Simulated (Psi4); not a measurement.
# CHAuO (Au(CO)H) at revM06-L/def2-TZVP (core potential)

What is the vertical electron affinity of CHAuO (Au(CO)H) at revM06-L/def2-TZVP (core potential)? 

The results are computed with Psi4 1.11.

### Step 1. The structure to begin with

CHAuO: 4 atoms, total charge 0, spin state singlet. As SMILES, `[H][Au]<-[C-]#[O+]`. The shape comes from GFN2-xTB, which is rough for such elements, and wasn't checked as a minimum.

Bond lengths: Au1–C2 1.890 Å, C2–O3 1.136 Å, Au1–H4 1.452 Å. Angles: Au1–C2–O3 149.2°, C2–Au1–H4 166.0°.

### Step 2. Energy and forces at revM06-L/def2-TZVP (core potential)

chauo.xyz

```xyz
4
CHAuO
Au    -0.191340     0.186600    -0.826540
C     -0.149280     0.119090     1.061670
O      0.303560    -0.306400     2.012850
H      0.037070     0.000710    -2.247970
```

chauo_ase.py

```python
import numpy as np
from ase.calculators.psi4 import Psi4
from ase.io import read

atoms = read('chauo.xyz')
calc = Psi4(atoms=atoms, method='revm06-l', basis='def2-TZVP', memory='1600MB', num_threads=1, charge=0, multiplicity=1, label='chauo', reference='rks')
calc.psi4.set_options({'scf_type': 'direct'})
atoms.calc = calc

forces = atoms.get_forces()
print(f'energy: {atoms.get_potential_energy():.6f} eV')
print('forces / eV A^-1')
print(np.round(forces, 5))
```

The run is started by

```console
$ python chauo_ase.py
```

chauo.dat (excerpt; [...] marks lines left out):

```text
[...]
    !!!  WARNING: ECP capability is in beta. Please check occupations closely.  !!!
[...]
  Running in c1 symmetry.
[...]
  Nuclear repulsion =   90.657718296986118
[...]
  Multiplicity = 1
[...]
  Nalpha       = 17
  Nbeta        = 17
[...]
   @DF-RKS iter   3:  -249.51250282820024   -1.69824e-01   2.68054e-03 ADIIS/DIIS
[...]
   @RKS iter  17:  -249.54710960512890   -2.38856e-10   2.72288e-08 DIIS
[...]
    Number of basis functions: 108
[...]
  -Total Gradient:
     Atom            X                  Y                   Z
    ------   -----------------  -----------------  -----------------
       1        0.021743404042    -0.019015197037    -0.045285371125
       2       -0.021626447119     0.020271469472    -0.045010997332
       3        0.014449229503    -0.013221411949     0.008577643903
       4       -0.014679161952     0.012063219129     0.082003497994
[...]
```

The script printed:

```text
energy: -6790.522731 eV
forces / eV A^-1
[[-1.11809  0.9778   2.32867]
 [ 1.11208 -1.0424   2.31456]
 [-0.74301  0.67987 -0.44108]
 [ 0.75483 -0.62032 -4.21679]]
```

It took 17 s on 1 thread of Intel Xeon 6975P-C (Granite Rapids), shared host; peak memory 0.81 GiB.

### Step 3. The doublet anion at the same level

job.dat

```
memory 1.6 GB

molecule {
  -1 2
  Au    -0.191340     0.186600    -0.826540
  C     -0.149280     0.119090     1.061670
  O      0.303560    -0.306400     2.012850
  H      0.037070     0.000710    -2.247970
  symmetry c1
}

set {
  basis     def2-TZVP
  reference uks
  scf_type  direct
}

result, w = gradient("revm06-l", return_wfn=True)
```

The run is started by

```console
$ psi4 -n 1 job.dat job.out
```

job.out (excerpt; [...] marks lines left out):

```text
[...]
    !!!  WARNING: ECP capability is in beta. Please check occupations closely.  !!!
[...]
  Running in c1 symmetry.
[...]
  Nuclear repulsion =   90.657718296986118
[...]
  Multiplicity = 2
[...]
  Nalpha       = 18
  Nbeta        = 17
[...]
   @DF-UKS iter   3:  -249.49130859440831   -8.63966e-01   2.63475e-03 ADIIS/DIIS
[...]
   @UKS iter  26:  -249.52787101139148   -6.25278e-13   4.92583e-09 DIIS
[...]
   @S^2 Expected:                7.500000000E-01
[...]
    Number of basis functions: 108
[...]
  -Total Gradient:
     Atom            X                  Y                   Z
    ------   -----------------  -----------------  -----------------
       1        0.007984446683    -0.006639038578    -0.036309335330
       2        0.022800092907    -0.021187260716     0.029205472228
       3       -0.024856708806     0.023823400499    -0.081493429035
       4       -0.006090385836     0.004149158350     0.088691332059
[...]
```

Run time: 25 s. Hardware: 1 thread of Intel Xeon 6975P-C (Granite Rapids), shared host; peak memory 0.79 GiB.

### Step 4. Results

At revM06-L/def2-TZVP (core potential):

```
                                         quantity          value
                      singlet CHAuO: total energy  -249.54711 Eh
                     singlet CHAuO: dipole moment         1.86 D
                       singlet CHAuO: HOMO energy       -6.85 eV
                       singlet CHAuO: LUMO energy       -2.26 eV
                     singlet CHAuO: HOMO–LUMO gap        4.58 eV
          singlet CHAuO: largest force on an atom     4.328 eV/Å
                      doublet anion: total energy  -249.52787 Eh
doublet anion: HOMO energy (highest over α and β)        3.04 eV
 doublet anion: LUMO energy (lowest over α and β)        3.56 eV
                              doublet anion: ⟨S²⟩          0.754
          doublet anion: largest force on an atom     4.576 eV/Å
vertical electron affinity (to the doublet anion)      -0.524 eV
```

What this shows: The anion lies 0.52 eV (12.1 kcal/mol) above the neutral: the electron isn't bound at this level, and such a value depends on the basis. Without diffuse functions anions come out too high. The largest force (singlet CHAuO) is 4.33 eV/Å: the shape isn't a stationary point for this species at this level. The HOMO of this anion lies above zero, so its frontier levels hang on the basis. The HOMO (doublet anion) lies at positive energy, 3.04 eV, as semi-local functionals often give for anions: either the electron is unbound or self-interaction and a compact basis push the level up; values depend on the basis.
